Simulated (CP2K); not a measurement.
# RM1 run of C3H2F4 (SMILES F/C=C(\F)C(F)F)

Aim: the vertical electron affinity of C3H2F4 at RM1, from 2 runs. 

The calculation is run with CP2K 2026.2.

3 further runs of the same task are left out: 1 that didn't finish, 2 set aside as unsound or not needed.

## Step 1: The structure to begin with

C3H2F4 has 9 atoms, charge 0, and is taken as a singlet. As SMILES, `F/C=C(\F)C(F)F`. Geometry: relaxed at GFN2-xTB. This is one conformer, not always the lowest.

Bond lengths: F1–C2 1.326 Å, C2–C3 1.327 Å, C3–F4 1.342 Å, C3–C5 1.507 Å, C5–F6 1.354 Å, C5–F7 1.353 Å, C2–H8 1.081 Å, C5–H9 1.100 Å. Some angles: F1–C2–C3 123.5°, C2–C3–F4 123.2°, C2–C3–C5 122.7°, F4–C3–C5 114.1°, C3–C5–F6 110.9°, C3–C5–F7 110.9°, F6–C5–F7 105.8°, F1–C2–H8 113.9°, C3–C2–H8 122.5°, C3–C5–H9 111.7°.

## Step 2: Energy and forces at RM1

molecule.pdb

```
HETATM    1 F    MOL A   1      -1.142  -0.251  -2.301  1.00  0.00           F
HETATM    2 C    MOL A   1      -0.724   0.211  -1.131  1.00  0.00           C
HETATM    3 C    MOL A   1       0.061  -0.475  -0.310  1.00  0.00           C
HETATM    4 F    MOL A   1       0.511  -1.709  -0.583  1.00  0.00           F
HETATM    5 C    MOL A   1       0.525   0.069   1.017  1.00  0.00           C
HETATM    6 F    MOL A   1       1.192   1.236   0.853  1.00  0.00           F
HETATM    7 F    MOL A   1      -0.529   0.355   1.816  1.00  0.00           F
HETATM    8 H    MOL A   1      -1.077   1.206  -0.901  1.00  0.00           H
HETATM    9 H    MOL A   1       1.182  -0.642   1.540  1.00  0.00           H
END
```

run.inp

```
&GLOBAL
    PROJECT run
    RUN_TYPE ENERGY_FORCE
    PRINT_LEVEL MEDIUM
&END GLOBAL
&FORCE_EVAL
    METHOD Quickstep
    &DFT
        CHARGE 0
        MULTIPLICITY 1
        &QS
            METHOD RM1
            EPS_DEFAULT 1.0E-10
            &SE
                &COULOMB
                    CUTOFF [angstrom] 50
                    RC_RANGE [angstrom] 0
                &END COULOMB
                &EXCHANGE
                    CUTOFF [angstrom] 50
                    RC_RANGE [angstrom] 0
                &END EXCHANGE
            &END SE
        &END QS
        &POISSON
            PERIODIC NONE
            POISSON_SOLVER ANALYTIC
        &END POISSON
        &SCF
            SCF_GUESS ATOMIC
            EPS_SCF 1.0E-07
            MAX_SCF 150
            ADDED_MOS 4
            &DIAGONALIZATION
                ALGORITHM STANDARD
            &END DIAGONALIZATION
            &MIXING
                METHOD DIRECT_P_MIXING
                ALPHA 0.4
            &END MIXING
        &END SCF
        # extra output
        &PRINT
            &MOMENTS
                PERIODIC F
                REFERENCE COM
                MAX_MOMENT 1
            &END MOMENTS
            &MO ON
                ENERGIES T
                OCCUPATION_NUMBERS T
                NDIGITS 6
                &EACH
                    QS_SCF 0
                &END EACH
                ADD_LAST NUMERIC
            &END MO
            &HIRSHFELD OFF
            &END HIRSHFELD
        &END PRINT
    &END DFT
    # atoms, cell and kinds
    &SUBSYS
        &CELL
            ABC [angstrom] 12.3 12.9 14.1
            PERIODIC NONE
        &END CELL
        &TOPOLOGY
            COORD_FILE_NAME molecule.pdb
            COORD_FILE_FORMAT PDB
            CONN_FILE_FORMAT OFF
            &CENTER_COORDINATES
            &END CENTER_COORDINATES
        &END TOPOLOGY
    &END SUBSYS
    # extra output
    &PRINT
        &FORCES ON
        &END FORCES
    &END PRINT
&END FORCE_EVAL
```

The run is started by

```sh
$ OMP_NUM_THREADS=1 cp2k.psmp -i run.inp > run.out 2>&1
```

The program printed:

```text
CP2K| version string:                                       CP2K version 2026.2
[...]
 GLOBAL| Method name                                                        CP2K
[...]
 GLOBAL| Run type                                                   ENERGY_FORCE
[...]
                             - Atoms:                                          9
[...]
                             - Spherical basis functions:                     30
[...]
 Number of electrons:                                                         42
[...]
     1 P_Mix/Diag. 0.40E+00    0.0     0.65601367       -78.7808909738 -7.88E+01
[...]
    17 DIIS/Diag.  0.41E-07    0.0     0.00000005       -86.4861946582 -1.15E-12
  *** SCF run converged in    17 steps ***
  Core-core repulsion energy [eV]:                           4264.13382937839106
  Core Hamiltonian energy [eV]:                             -3948.35018393354358
  Two-electron integral energy [eV]:                        -5338.38537316142538
  Electronic energy [eV]:                                   -6617.54287051425581
  Total energy [eV]:                                        -2353.40904113586521
  Atomic reference energy [eV]:                              2345.93297446588440
  Heat of formation [kcal/mol]:                              -172.40220669695759
[...]
 SE_DIPOLE| Moment [Debye]         -0.10678877      -0.42322433      -0.50031216
 SE_DIPOLE| Derivative [a.u.]       0.00000000       0.00000000       0.00000000
 ENERGY| Total FORCE_EVAL ( QS ) energy [hartree]            -86.486194658153636
 FORCES| Atomic forces [hartree/bohr]
 FORCES|   Atom     x               y               z               |f|
 FORCES|      1  5.33425026E-03 -1.23934225E-03  8.74232676E-03   1.03159329E-02
 FORCES|      2 -1.65610982E-02  6.74936050E-03 -2.46521370E-02   3.04557334E-02
 FORCES|      3  1.77787441E-02 -4.15564276E-02 -4.26835129E-03   4.54008727E-02
 FORCES|      4 -9.62656350E-03  2.23563479E-02  2.40917007E-03   2.44597857E-02
 FORCES|      5  2.50230511E-03  1.15126546E-02  1.32706071E-02   1.77457532E-02
 FORCES|      6 -1.36831044E-02 -5.36368611E-03  3.43054311E-03   1.50918886E-02
 FORCES|      7  8.83695714E-03  6.78279455E-03 -9.06891424E-03   1.43646552E-02
 FORCES|      8 -4.60805746E-03  1.09783479E-02  1.59331427E-03   1.20123673E-02
 FORCES|      9  1.00265669E-02 -1.02200495E-02  8.54344123E-03   1.66724877E-02
 FORCES| Sum     2.09554596E-15 -6.10622664E-16 -1.72084569E-15
 FORCES| Total atomic force                                       2.77947527E-15
[...]
```

It took 0.26 s on 1 thread of Arm Neoverse V1, shared host.

## Step 3: The doublet anion, same level

molecule.pdb is that of step 2.

molecule.inp

```
&global
  project_name molecule
  run_type ENERGY_FORCE
  print_level MEDIUM
&end global

&force_eval
  method QUICKSTEP
  &dft
    charge -1
    multiplicity 2
    uks T
    # Quickstep
    &qs
      method RM1
      eps_default 1.0E-10
      &se
        &coulomb
          cutoff [angstrom] 50
          rc_range [angstrom] 0
        &end coulomb
        &exchange
          cutoff [angstrom] 50
          rc_range [angstrom] 0
        &end exchange
      &end se
    &end qs
    &poisson
      periodic NONE
      poisson_solver ANALYTIC
    &end poisson
    &scf
      scf_guess ATOMIC
      eps_scf 1.0E-07
      max_scf 150
      added_mos 2
      &diagonalization
        algorithm STANDARD
      &end diagonalization
      &mixing
        method DIRECT_P_MIXING
        alpha 0.4
      &end mixing
    &end scf
    &print
      &moments
        periodic F
        reference COM
        max_moment 1
      &end moments
      &mo ON
        energies T
        occupation_numbers T
        ndigits 6
        &each
          qs_scf 0
        &end each
        add_last NUMERIC
      &end mo
      &hirshfeld OFF
      &end hirshfeld
    &end print
  &end dft
  # atoms, cell and kinds
  &subsys
    # vacuum box
    &cell
      abc [angstrom] 12.3 12.9 14.1
      periodic NONE
    &end cell
    &topology
      coord_file_name molecule.pdb
      coord_file_format PDB
      conn_file_format OFF
      &center_coordinates
      &end center_coordinates
    &end topology
  &end subsys
  &print
    &forces ON
    &end forces
  &end print
&end force_eval
```

The run is started by

```sh
$ OMP_NUM_THREADS=1 cp2k.psmp molecule.inp > molecule.out
```

The program printed:

```text
CP2K| version string:                                       CP2K version 2026.2
[...]
 GLOBAL| Method name                                                        CP2K
[...]
 GLOBAL| Run type                                                   ENERGY_FORCE
[...]
                             - Atoms:                                          9
[...]
                             - Spherical basis functions:                     30
[...]
 Number of electrons:                                                         22
[...]
     1 P_Mix/Diag. 0.40E+00    0.0     0.32468406       -79.2059767016 -7.92E+01
[...]
    28 DIIS/Diag.  0.86E-07    0.0     0.00000009       -86.5031474561  1.42E-14
  *** SCF run converged in    28 steps ***
  Core-core repulsion energy [eV]:                           4264.13382937839106
  Core Hamiltonian energy [eV]:                             -3997.20789643615035
  Two-electron integral energy [eV]:                        -5241.59256634204758
  Electronic energy [eV]:                                   -6618.00417960717459
  Total energy [eV]:                                        -2353.87035022878263
  Atomic reference energy [eV]:                              2345.93297446588440
  Heat of formation [kcal/mol]:                              -183.04024794232120
[...]
 SE_DIPOLE| Moment [Debye]         -1.31899189      -0.65111363      -2.93819050
 SE_DIPOLE| Derivative [a.u.]       0.00000000       0.00000000       0.00000000
 ENERGY| Total FORCE_EVAL ( QS ) energy [hartree]            -86.503147456120558
 FORCES| Atomic forces [hartree/bohr]
 FORCES|   Atom     x               y               z               |f|
 FORCES|      1 -2.24397002E-03 -8.56572221E-03 -1.16541313E-02   1.46364536E-02
 FORCES|      2 -4.66731353E-02  5.20150557E-02 -3.87792746E-02   7.99235868E-02
 FORCES|      3  5.56759814E-02 -5.01777649E-02  5.65319754E-02   9.38801749E-02
 FORCES|      4 -2.10293353E-03  4.44936739E-03  1.69169234E-04   4.92420734E-03
 FORCES|      5 -9.69900711E-03 -1.41252444E-02 -3.23202528E-02   3.65813068E-02
 FORCES|      6 -7.21263152E-03  6.15839957E-03  1.11698015E-02   1.46530681E-02
 FORCES|      7  4.94212324E-03  1.31580854E-02  4.59881816E-03   1.47888107E-02
 FORCES|      8 -2.30305515E-03  4.32762758E-03 -3.41407841E-04   4.91416145E-03
 FORCES|      9  9.61662800E-03 -7.23980419E-03  1.06253022E-02   1.60558819E-02
 FORCES| Sum    -2.31759056E-15 -1.27675648E-15  1.88737914E-15
 FORCES| Total atomic force                                       3.25015894E-15
[...]
```

Run time: 0.32 s. Hardware: 1 thread of Arm Neoverse V1, shared host.

## Step 4: Results

At RM1:

| quantity | value |
| --- | --- |
| singlet C3H2F4: total energy | -86.48619 Eh |
| singlet C3H2F4: dipole moment | 0.66 D |
| singlet C3H2F4: HOMO energy | -10.95 eV |
| singlet C3H2F4: LUMO energy | -0.14 eV |
| singlet C3H2F4: HOMO–LUMO gap | 10.81 eV |
| singlet C3H2F4: heat of formation at this unrelaxed shape | -172.4 kcal/mol |
| singlet C3H2F4: largest force on an atom | 2.335 eV/Å |
| doublet anion: total energy | -86.50315 Eh |
| doublet anion: HOMO energy (highest over α and β) | -0.77 eV |
| doublet anion: LUMO energy (lowest over α and β) | 7.94 eV |
| doublet anion: heat of formation at this unrelaxed shape | -183.0 kcal/mol |
| doublet anion: largest force on an atom | 4.828 eV/Å |
| vertical electron affinity (to the doublet anion) | 0.461 eV |

What this shows: At fixed nuclei the extra electron is bound by 0.46 eV (10.6 kcal/mol). The largest force (singlet C3H2F4) is 2.33 eV/Å: the shape isn't a stationary point for this species at this level. A minimal valence basis can't be trusted even for the sign of an electron affinity.
